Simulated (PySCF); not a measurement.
# MoSe₄ (-2): NMR shieldings, spin-spin couplings, relativistic core levels, part 2 of 2

PySCF 2.14.0. Atoms count from 0. Earlier steps stand in the parts before.

### Step 5. Relativistic core levels: PBE/pcJ-1 Mo:dyall-v2z Se:dyall-v2z, spin–orbit

The job: settings as JSON, then the geometry in Å.

```
{"job": {"kind": "hxps", "xc": "PBE", "basis": {"default": "pcJ-1", "Mo": "dyall-v2z", "Se": "dyall-v2z"}, "rel": "so", "holes": [[1, "3d"], [0, "3d"]]}, "charge": -2, "multiplicity": 1}
Se     0.027955     0.005396     2.257019
Mo    -0.028764    -0.002962    -0.066570
Se    -0.597089     2.119027    -0.829460
Se    -1.616849    -1.527980    -0.801640
Se     2.057765    -0.626748    -0.881054
```

With the program's defaults for keys left out, this is: PBE/pcJ-1 Mo:dyall-v2z Se:dyall-v2z core ionisation, delta-SCF with one localised hole, X2C with spin-orbit coupling, screened-nuclear two-electron part, Gaussian nuclei, gas phase.

The program printed:

```text
spin-free SCF
coarse grid: 37504 points
cycle   1  E = -13764.5078344978  dE =  1.709e+00  |g| = 2.815e+00  |ddm| = 2.610e+00
cycle   2  E = -13740.5189992021  dE =  2.399e+01  |g| = 1.231e+01  |ddm| = 2.153e+01
cycle   3  E = -13755.2566610308  dE = -1.474e+01  |g| = 7.397e+00  |ddm| = 1.481e+01
cycle   4  E = -13757.8480819736  dE = -2.591e+00  |g| = 5.865e+00  |ddm| = 5.265e+00
cycle   5  E = -13760.2233001308  dE = -2.375e+00  |g| = 5.080e+00  |ddm| = 4.917e+00
cycle   6  E = -13765.5244246477  dE = -5.301e+00  |g| = 2.544e+00  |ddm| = 3.959e+00
cycle   7  E = -13765.5893792964  dE = -6.495e-02  |g| = 2.502e+00  |ddm| = 1.768e+00
cycle   8  E = -13765.1451935651  dE =  4.442e-01  |g| = 2.834e+00  |ddm| = 2.031e+00
cycle   9  E = -13765.7474359250  dE = -6.022e-01  |g| = 2.388e+00  |ddm| = 1.304e+00
cycle  10  E = -13763.7333878145  dE =  2.014e+00  |g| = 3.054e+00  |ddm| = 5.459e+00
cycle  11  E = -13764.7148200732  dE = -9.814e-01  |g| = 3.243e+00  |ddm| = 6.199e+00
cycle  12  E = -13764.3527575493  dE =  3.621e-01  |g| = 3.358e+00  |ddm| = 9.637e-01
cycle  13  E = -13765.4994170087  dE = -1.147e+00  |g| = 2.447e+00  |ddm| = 1.828e+00
cycle  14  E = -13766.3833718929  dE = -8.840e-01  |g| = 1.449e+00  |ddm| = 1.460e+00
cycle  15  E = -13766.2280566959  dE =  1.553e-01  |g| = 1.698e+00  |ddm| = 9.787e-01
cycle  16  E = -13766.5894142839  dE = -3.614e-01  |g| = 1.025e+00  |ddm| = 8.258e-01
cycle  17  E = -13766.5546023263  dE =  3.481e-02  |g| = 1.096e+00  |ddm| = 6.771e-01
cycle  18  E = -13766.5735533751  dE = -1.895e-02  |g| = 1.004e+00  |ddm| = 6.935e-01
cycle  19  E = -13766.7734832604  dE = -1.999e-01  |g| = 3.410e-01  |ddm| = 1.013e+00
cycle  20  E = -13766.7967551072  dE = -2.327e-02  |g| = 8.696e-02  |ddm| = 3.057e-01
cycle  21  E = -13766.7991313817  dE = -2.376e-03  |g| = 2.890e-02  |ddm| = 1.239e-01
cycle  22  E = -13766.7993118732  dE = -1.805e-04  |g| = 6.510e-03  |ddm| = 1.992e-02
cycle  23  E = -13766.7993233341  dE = -1.146e-05  |g| = 1.082e-03  |ddm| = 7.658e-03
cycle  24  E = -13766.7993235975  dE = -2.635e-07  |g| = 3.888e-04  |ddm| = 1.295e-03
final grid: 66704 points
cycle  25  E = -13766.8000542040  dE = -2.960e-06  |g| = 4.246e-03  |ddm| = 2.193e-03
cycle  26  E = -13766.8000509324  dE =  3.272e-06  |g| = 3.067e-03  |ddm| = 5.254e-03
cycle  27  E = -13766.8000319502  dE =  1.898e-05  |g| = 8.085e-03  |ddm| = 1.440e-02
cycle  28  E = -13766.8000519209  dE = -1.997e-05  |g| = 3.465e-03  |ddm| = 9.836e-03
cycle  29  E = -13766.8000543203  dE = -2.399e-06  |g| = 6.703e-04  |ddm| = 2.844e-03
cycle  30  E = -13766.8000544184  dE = -9.817e-08  |g| = 2.658e-05  |ddm| = 6.239e-04
cycle  31  E = -13766.8000544185  dE = -9.095e-11  |g| = 6.978e-06  |ddm| = 2.612e-05
converged SCF energy = -13766.8000544185
two-component SCF
cycle   1  E = -13766.3615135516  dE = -1.377e+04  |FDS-SDF| = 6.212e+01
cycle   2  E = -13767.3218059224  dE = -9.603e-01  |FDS-SDF| = 2.688e-02
cycle   3  E = -13767.3213933625  dE =  4.126e-04  |FDS-SDF| = 4.713e-02
cycle   4  E = -13767.3205739101  dE =  8.195e-04  |FDS-SDF| = 7.790e-02
cycle   5  E = -13767.3218123508  dE = -1.238e-03  |FDS-SDF| = 5.129e-03
cycle   6  E = -13767.3218152691  dE = -2.918e-06  |FDS-SDF| = 1.060e-03
cycle   7  E = -13767.3218152744  dE = -5.304e-09  |FDS-SDF| = 8.202e-04
cycle   8  E = -13767.3218155148  dE = -2.403e-07  |FDS-SDF| = 2.374e-04
cycle   9  E = -13767.3218155282  dE = -1.347e-08  |FDS-SDF| = 1.313e-05
converged, E = -13767.3218155282

Field gradients (au) and densities at the nuclei (bohr^-3)
atom        Vxx        Vyy        Vzz        centre      nuclear mean
  0 Se    -0.2881    -0.3098     0.5979      36633.821      36585.431
  1 Mo     0.0019     0.0348    -0.0366      89476.306      88054.482
  2 Se    -0.2859    -0.3054     0.5913      36633.817      36585.427
  3 Se    -0.2790    -0.3044     0.5834      36633.823      36585.433
  4 Se    -0.2870    -0.3050     0.5920      36633.818      36585.428
without picture change
  0 Se                           0.6111                     58408.928
  1 Mo                          -0.0383                    173544.163
  2 Se                           0.6043                     58408.922
  3 Se                           0.5961                     58408.930
  4 Se                           0.6050                     58408.924

Core orbital energies (eV)
atom   shell        mean    spread
  0 Se 1s       -12479.874   0.000
  0 Se 2s        -1594.920   0.000
  0 Se 3s         -202.761   0.000
  0 Se 2p1/2     -1429.422   0.000
  0 Se 2p3/2     -1388.108   0.008
  0 Se 3p1/2      -146.246   0.000
  0 Se 3p3/2      -140.403   0.046
  0 Se 3d3/2       -43.086   0.060
  0 Se 3d5/2       -42.225   0.081
  1 Mo 1s       -19785.653   0.000
  1 Mo 2s        -2789.220   0.000
  1 Mo 3s         -469.372   0.000
  1 Mo 4s          -57.485   0.000
  1 Mo 2p1/2     -2564.863   0.000
  1 Mo 2p3/2     -2459.133   0.000
  1 Mo 3p1/2      -384.161   0.000
  1 Mo 3p3/2      -366.673   0.001
  1 Mo 4p1/2       -33.332   0.000
  1 Mo 4p3/2       -30.855   0.003
  1 Mo 3d3/2      -216.186   0.001
  1 Mo 3d5/2      -212.950   0.010
  2 Se 1s       -12479.871   0.000
  2 Se 2s        -1594.917   0.000
  2 Se 3s         -202.757   0.000
  2 Se 2p1/2     -1429.419   0.000
  2 Se 2p3/2     -1388.105   0.008
  2 Se 3p1/2      -146.242   0.000
  2 Se 3p3/2      -140.400   0.046
  2 Se 3d3/2       -43.082   0.060
  2 Se 3d5/2       -42.222   0.080
  3 Se 1s       -12479.881   0.000
  3 Se 2s        -1594.927   0.000
  3 Se 3s         -202.768   0.000
  3 Se 2p1/2     -1429.429   0.000
  3 Se 2p3/2     -1388.115   0.008
  3 Se 3p1/2      -146.253   0.000
  3 Se 3p3/2      -140.411   0.046
  3 Se 3d3/2       -43.094   0.060
  3 Se 3d5/2       -42.233   0.082
  4 Se 1s       -12479.872   0.000
  4 Se 2s        -1594.917   0.000
  4 Se 3s         -202.758   0.000
  4 Se 2p1/2     -1429.420   0.000
  4 Se 2p3/2     -1388.106   0.008
  4 Se 3p1/2      -146.243   0.000
  4 Se 3p3/2      -140.401   0.046
  4 Se 3d3/2       -43.083   0.060
  4 Se 3d5/2       -42.223   0.081

hole in 3d5/2 of atom 1
cycle   1  E = -13758.4221338380  dE = -1.376e+04  |FDS-SDF| = 3.289e+00
cycle   2  E = -13755.9350660273  dE =  2.487e+00  |FDS-SDF| = 4.749e+00
cycle   3  E = -13758.2341436903  dE = -2.299e+00  |FDS-SDF| = 1.935e+00
cycle   4  E = -13757.1037087625  dE =  1.130e+00  |FDS-SDF| = 3.145e+00
cycle   5  E = -13758.9028997851  dE = -1.799e+00  |FDS-SDF| = 7.405e-01
cycle   6  E = -13758.5073447927  dE =  3.956e-01  |FDS-SDF| = 1.316e+00
cycle   7  E = -13759.0052234720  dE = -4.979e-01  |FDS-SDF| = 3.642e-01
cycle   8  E = -13758.9466145559  dE =  5.861e-02  |FDS-SDF| = 5.462e-01
cycle   9  E = -13759.0351365509  dE = -8.852e-02  |FDS-SDF| = 1.830e-01
cycle  10  E = -13759.0341730597  dE =  9.635e-04  |FDS-SDF| = 1.783e-01
cycle  11  E = -13759.0395321743  dE = -5.359e-03  |FDS-SDF| = 1.173e-01
cycle  12  E = -13759.0422255307  dE = -2.693e-03  |FDS-SDF| = 3.689e-02
cycle  13  E = -13759.0425195708  dE = -2.940e-04  |FDS-SDF| = 4.002e-03
cycle  14  E = -13759.0425230337  dE = -3.463e-06  |FDS-SDF| = 9.490e-04
cycle  15  E = -13759.0425232422  dE = -2.084e-07  |FDS-SDF| = 3.945e-04
cycle  16  E = -13759.0425232957  dE = -5.354e-08  |FDS-SDF| = 8.983e-05
converged, E = -13759.0425232957
hole in 3d5/2 of atom 0
cycle   1  E = -13765.0576817111  dE = -1.377e+04  |FDS-SDF| = 2.115e+00
cycle   2  E = -13763.2607805947  dE =  1.797e+00  |FDS-SDF| = 3.813e+00
cycle   3  E = -13763.2152279602  dE =  4.555e-02  |FDS-SDF| = 2.742e+00
cycle   4  E = -13765.1523505303  dE = -1.937e+00  |FDS-SDF| = 1.264e+00
cycle   5  E = -13765.0975404902  dE =  5.481e-02  |FDS-SDF| = 1.332e+00
cycle   6  E = -13765.1162061113  dE = -1.867e-02  |FDS-SDF| = 1.318e+00
cycle   7  E = -13765.0075202718  dE =  1.087e-01  |FDS-SDF| = 1.461e+00
cycle   8  E = -13765.1517509954  dE = -1.442e-01  |FDS-SDF| = 1.255e+00
cycle   9  E = -13765.1896555372  dE = -3.790e-02  |FDS-SDF| = 1.130e+00
cycle  10  E = -13765.1966925730  dE = -7.037e-03  |FDS-SDF| = 1.101e+00
cycle  11  E = -13765.4538758269  dE = -2.572e-01  |FDS-SDF| = 2.064e-01
cycle  12  E = -13765.4597819051  dE = -5.906e-03  |FDS-SDF| = 6.831e-02
cycle  13  E = -13765.4603827028  dE = -6.008e-04  |FDS-SDF| = 2.129e-02
cycle  14  E = -13765.4604425570  dE = -5.985e-05  |FDS-SDF| = 1.458e-02
cycle  15  E = -13765.4605017004  dE = -5.914e-05  |FDS-SDF| = 2.845e-03
cycle  16  E = -13765.4605033892  dE = -1.689e-06  |FDS-SDF| = 6.127e-04
cycle  17  E = -13765.4605034845  dE = -9.535e-08  |FDS-SDF| = 2.761e-04
converged, E = -13765.4605034845

Core binding energies (eV)
atom   line    delta-SCF   -orbital   splitting
  1 Mo 3d5/2      225.29     212.95     3.235
  0 Se 3d5/2      50.691      42.23     0.861
```

It took 4.4 min on 1 thread of Arm Neoverse V1, shared host; peak memory 2.2 GiB.

From this job:

```
                       quantity       value
energy from spin-orbit coupling  -0.5218 Eh
```

### Step 6. Summary of results

The summary covers parts 1 to 2.

| quantity | value |
| --- | --- |
| rotational constants (main isotopes) | 0.44, 0.44, 0.44 GHz |
| energy from spin-orbit coupling (step 3, PBE/pcJ-1 Mo:dyall-v2z Se:dyall-v2z, spin–orbit) | -0.5218 Eh |
| shieldings (step 3, PBE/pcJ-1 Mo:dyall-v2z Se:dyall-v2z, spin–orbit) | Se0 565.2, Mo1 -3150.3, Se2 562.8, Se3 564.4, Se4 563.3 ppm |
| energy from spin-orbit coupling (step 4, PBE/pcJ-1 Mo:dyall-v2z Se:dyall-v2z, spin–orbit) | -0.5218 Eh |
| largest reduced coupling (step 4, PBE/pcJ-1 Mo:dyall-v2z Se:dyall-v2z, spin–orbit) | Se0–Se3: J = 75.1 Hz, K = 170·10¹⁹ T²/J |
| Mo1 3d5/2 binding energy (step 5, PBE/pcJ-1 Mo:dyall-v2z Se:dyall-v2z, spin–orbit) | 225.3 eV, 3d3/2 228.5 eV |
| Se0 3d5/2 binding energy (step 5, PBE/pcJ-1 Mo:dyall-v2z Se:dyall-v2z, spin–orbit) | 50.7 eV, 3d3/2 51.6 eV |
| energy from spin-orbit coupling (step 5, PBE/pcJ-1 Mo:dyall-v2z Se:dyall-v2z, spin–orbit) | -0.5218 Eh |

**Reading.** The optimisation took 7 steps and gained 0.037 eV; among the close pairs (by a distance rule), Mo1–Se3 changed most, from 2.271 to 2.321 Å. In steps 3, 4, 5 the highest level lies above zero, so the outer electrons are held by the basis.
